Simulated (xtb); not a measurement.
**[VI4]2− ([VI4]2-): GFN2-xTB (ALPB thf, surface grid extreme)**

We compute a geometry optimisation of [VI4]2− ([VI4]2-). 

The results are computed with xtb 6.7.1 later snapshot.

2 further runs of the same task are left out: 2 set aside as unsound or not needed.

### Step 1. Starting point

[VI4]2− has 5 atoms, charge -2, and is taken as a quartet. As SMILES, `[I][V-2]([I])([I])[I]`. Geometry: optimised at GFN2-xTB. The run starts from this shape.

Bond lengths: V1–I2 2.751 Å, V1–I3 2.751 Å, V1–I4 2.751 Å, V1–I5 2.751 Å. Angles: I2–V1–I3 106.5°, I2–V1–I4 115.0°, I2–V1–I5 107.1°, I3–V1–I4 107.1°, I3–V1–I5 115.0°, I4–V1–I5 106.5°.

### Step 2. A structure relaxation at GFN2-xTB (ALPB thf, surface grid extreme)

File xtb.inp:

```
$gbsa
   gbsagrid=extreme
$end
```

File mol.coord:

```
$coord
      0.000056691784     -0.000018897261     -0.000075589045  v
      0.157603158794     -0.242338478222      5.190964280780  i
      4.935605589559      0.228997011782     -1.617813432553  i
     -2.433645995077      4.168282296655     -1.931904811727  i
     -2.659619445060     -4.154921932953     -1.641170447454  i
$end
```

Launch:

```
$ xtb mol.coord --gfn2 -I xtb.inp --opt --alpb thf -c -2 -u 3 > out.txt 2> xtb.err
```

Standard output:

```text
* xtb version 6.7.1
[...]
      * Solvation model:               ALPB
        Solvent                        thf
[...]
        Solvent mass                       7.2106E+01 g/mol
[...]
          :  # basis functions                  50          :
[...]
          :  # electrons                        35          :
[...]
          :  Hamiltonian                  GFN2-xTB          :
[...]
          :  net charge                         -2          :
          :  unpaired electrons                  3          :
[...]
   *** convergence criteria satisfied after 17 iterations ***
[...]
   *** GEOMETRY OPTIMIZATION CONVERGED AFTER 4 ITERATIONS ***
[...]
   *** convergence criteria satisfied after 3 iterations ***
[...]
         ::                     SUMMARY                     ::
         :::::::::::::::::::::::::::::::::::::::::::::::::::::
         :: total energy             -18.028856254023 Eh    ::
         :: w/o Gsasa/hb/shift       -18.008803428243 Eh    ::
         :: gradient norm              0.000106267923 Eh/a0 ::
         :: HOMO-LUMO gap              0.005757765317 eV    ::
         ::.................................................::
         :: SCC energy               -18.037585729851 Eh    ::
         :: -> isotropic ES            0.326073359877 Eh    ::
         :: -> anisotropic ES         -0.022217039540 Eh    ::
         :: -> anisotropic XC         -0.025878477624 Eh    ::
         :: -> dispersion             -0.009607656477 Eh    ::
         :: -> Gsolv                  -0.209530969401 Eh    ::
         ::    -> Gelec               -0.189478143622 Eh    ::
         ::    -> Gsasa               -0.025377641224 Eh    ::
         ::    -> Ghb                  0.000000000000 Eh    ::
         ::    -> Gshift               0.005324815444 Eh    ::
[...]
        19        0.5200           -0.2383770              -6.4866 (HOMO)
        20        0.4644           -0.2381654              -6.4808 (LUMO)
[...]
     #   Z          covCN         q      C6AA      α(0)
     1  23          3.276     0.084   124.921    20.489
     2  53          0.829    -0.521   412.269    35.052
     3  53          0.829    -0.521   412.267    35.052
     4  53          0.829    -0.521   412.266    35.052
     5  53          0.829    -0.521   412.270    35.052
[...]
molecular dipole:
                 x           y           z       tot (Debye)
 q only:        0.000       0.000      -0.000
   full:        0.000       0.000       0.000       0.001
molecular quadrupole (traceless):
[...]
          | TOTAL ENERGY              -18.028856254023 Eh   |
          | GRADIENT NORM               0.000106267923 Eh/α |
          | HOMO-LUMO GAP               0.005757765317 eV   |
           -------------------------------------------------
[...]
```

Standard error:

```text
normal termination of xtb
```

Run time: 0.091 s. Hardware: 1 thread of Arm Neoverse N1, shared host.

The path in brief:

```tsv
step	energy from the first frame kept (eV)
0	0.0000
1	0.0069
2	-0.0054
3	-0.0055
```

After the run. Bond lengths: V1–I2 2.729 Å, V1–I3 2.729 Å, V1–I4 2.729 Å, V1–I5 2.729 Å. Angles: I2–V1–I3 106.3°, I2–V1–I4 115.4°, I2–V1–I5 106.9°, I3–V1–I4 106.9°, I3–V1–I5 115.4°, I4–V1–I5 106.3°.

### Step 3. Outcome

Level: GFN2-xTB (ALPB thf, surface grid extreme).

```
                      quantity          value
       total energy at the end   -18.02886 Eh
   HOMO energy (partly filled)       -6.49 eV
                   LUMO energy       -6.48 eV
             dispersion energy  -25.22 kJ/mol
    solvent term in the energy  -550.1 kJ/mol
mean polarisability (D4 model)    160.7 bohr³
```

What this shows: At the final geometry: Bond lengths: V1–I2 2.729 Å, V1–I3 2.729 Å, V1–I4 2.729 Å, V1–I5 2.729 Å. Angles: I2–V1–I3 106.3°, I2–V1–I4 115.4°, I2–V1–I5 106.9°, I3–V1–I4 106.9°, I3–V1–I5 115.4°, I4–V1–I5 106.3°. The optimisation took 4 steps and changed the energy by -0.005 eV. Mulliken charges run from -0.52 on I5 to +0.08 on V1.
